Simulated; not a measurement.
# Cu(CO)Me (C₂H₃CuO): geometry optimisation

The task: find the minimum of Cu(CO)Me (C₂H₃CuO) nearest to the start.

Computed with an electronic-structure code. Level: RKS wB97X-V/def2-SVP.

### 1 Where the work starts

7 atoms, charge 0, spin multiplicity 1.

Atoms are counted from 1 here; the program's logs count them from 0.

Bond lengths: Cu1–C2 1.820 Å, Cu1–C4 1.919 Å, C2–O3 1.149 Å, C4–H5 1.112 Å, C4–H6 1.112 Å, C4–H7 1.112 Å. Angles: C2–Cu1–C4 179.4°, Cu1–C2–O3 179.5°, Cu1–C4–H5 111.5°, Cu1–C4–H6 111.5°, Cu1–C4–H7 111.5°, H5–C4–H6 107.3°, H5–C4–H7 107.3°, H6–C4–H7 107.4°.

As a file:

```
Cu    0.0140   -0.0052    0.5871
C     0.0157   -0.0052    2.4074
O     0.0067   -0.0012    3.5559
C    -0.0058    0.0018   -1.3318
H    -1.0438   -0.0201   -1.7288
H     0.5269   -0.8804   -1.7481
H     0.4862    0.9103   -1.7417
```

### 2 Relaxation

input.yaml

```yaml
crystal:
  periodic: [false, false, false]
  atoms:
    - { symbol: Cu, position_ang: [0.013986, -0.005164, 0.587096] }
    - { symbol: C, position_ang: [0.015694, -0.005209, 2.407369] }
    - { symbol: O, position_ang: [0.00671, -0.00121, 3.555877] }
    - { symbol: C, position_ang: [-0.005801, 0.001829, -1.331757] }
    - { symbol: H, position_ang: [-1.043766, -0.020143, -1.728751] }
    - { symbol: H, position_ang: [0.526936, -0.880404, -1.748115] }
    - { symbol: H, position_ang: [0.486231, 0.910312, -1.741709] }
basis:
  gaussian: { orbitals: def2-SVP }
hamiltonian:
  xc: { name: wB97X-V }
output:
  forces: true
relax:
  f_tol: 0.003
  max_steps: 120
```

Started as:

```sh
> dft run input.yaml --threads 1 --pin off --max-ram 2560MiB --backend cpu --events-out ev --progress --plain --runs-dir out
```

What it wrote, shortened:

```text
Warning: RAYON_NUM_THREADS=1 ignored (pool sized by the plan → 1); use --threads N
[...]
Functional definition: wB97X-V
[...]
      + integral(e_c_pw_opposite_spin*poly(b97_u_opposite, cos0, cos1)) + vv10(b, c)
1007 factors; integrals over basis functions are off by at most 4.0e-4 eV
241 factors; integrals over basis functions are off by at most 1.9e-6 eV
[...]
mean field -48795.18825569 eV, -1793.1900938302 hartree, gradient 2.3e-5 eV, S^2 0.000000; 0 other end points of the search recorded, 0 dependent functions left out
[...]
reference -48795.18825357 eV, -1793.1900937523 hartree; 26, 26 occupied and 62, 62 virtual orbitals, 1007 factors
relax step   1: F+E_penalty+E_count = -48795.18825569 eV  Δ(F+E_penalty+E_count) = +0.000e0 eV  max|allowed force component| = 2.545e0 eV/Å  Δτ_max = 0.0000 Å  (31 SCF iters, accepted)
[...]
relax step   4: F+E_penalty+E_count = -48795.21770649 eV  Δ(F+E_penalty+E_count) = -6.321e-4 eV  max|allowed force component| = 1.522e-2 eV/Å  Δτ_max = 0.0062 Å  (38 SCF iters, accepted)
[...]
relax step   5: F+E_penalty+E_count = -48795.21774279 eV  Δ(F+E_penalty+E_count) = -3.629e-5 eV  max|allowed force component| = 1.197e-3 eV/Å  Δτ_max = 0.0049 Å  (36 SCF iters, accepted)
1007 factors; integrals over basis functions are off by at most 4.1e-4 eV
241 factors; integrals over basis functions are off by at most 1.8e-6 eV
[...]
mean field -48795.21774279 eV, -1793.1911774609 hartree, gradient 2.6e-5 eV, S^2 0.000000; 1 other end points of the search recorded, 0 dependent functions left out
[...]
reference -48795.21774063 eV, -1793.1911773818 hartree; 26, 26 occupied and 62, 62 virtual orbitals, 1007 factors
Total energy: -48795.21774063 eV, -1793.1911773818 hartree
Atom 0 at     0.004262    -0.001430     0.586790 Å, force    -0.001136     0.000525    -0.000310 eV/Å
Atom 1 at     0.011830    -0.003595     2.441170 Å, force     0.000642    -0.000321     0.000940 eV/Å
Atom 2 at     0.015691    -0.004642     3.571395 Å, force     0.000062    -0.000002    -0.001197 eV/Å
Atom 3 at    -0.006146     0.001841    -1.340382 Å, force     0.000360    -0.000005     0.000323 eV/Å
Atom 4 at    -1.034036    -0.020653    -1.747086 Å, force    -0.000729    -0.000057    -0.000255 eV/Å
Atom 5 at     0.524340    -0.873879    -1.757699 Å, force     0.000436    -0.000677     0.000331 eV/Å
Atom 6 at     0.484050     0.902369    -1.754179 Å, force     0.000365     0.000537     0.000168 eV/Å
Dipole moment:     0.003745    -0.001160     0.730699 e Å
```

It took 48 s on 1 thread of AMD EPYC 7R13 (Zen 3), shared host; peak memory 0.28 GiB.

The steps of the relaxation:

| step | energy from step 1 (eV) | largest force component (eV/Å) |
| --- | --- | --- |
| 1 | 0.0000 | 2.5453 |
| 2 | -0.0257 | 0.2369 |
| 3 | -0.0288 | 0.1269 |
| 4 | -0.0295 | 0.0152 |
| 5 | -0.0295 | 0.0012 |

Bonds that changed most:

```csv
bond,before (Å),after (Å),change (Å)
Cu1–C2,1.820,1.854,+0.034
C2–O3,1.149,1.130,-0.018
Cu1–C4,1.919,1.927,+0.008
C4–H6,1.112,1.106,-0.006
C4–H7,1.112,1.106,-0.006
C4–H5,1.112,1.106,-0.006
```

### 3 Summary of results

| quantity | value |
| --- | --- |
| energy gained | 0.0295 eV |
| root mean square move | 0.019 Å |
| dipole moment | 3.51 D |

Bond lengths: Cu1–C2 1.854 Å, Cu1–C4 1.927 Å, C2–O3 1.130 Å, C4–H5 1.106 Å, C4–H6 1.106 Å, C4–H7 1.106 Å. Angles: C2–Cu1–C4 179.9°, Cu1–C2–O3 180.0°, Cu1–C4–H5 111.9°, Cu1–C4–H6 111.9°, Cu1–C4–H7 111.9°, H5–C4–H6 106.9°, H5–C4–H7 106.9°, H6–C4–H7 106.9°. No frequencies were computed here.
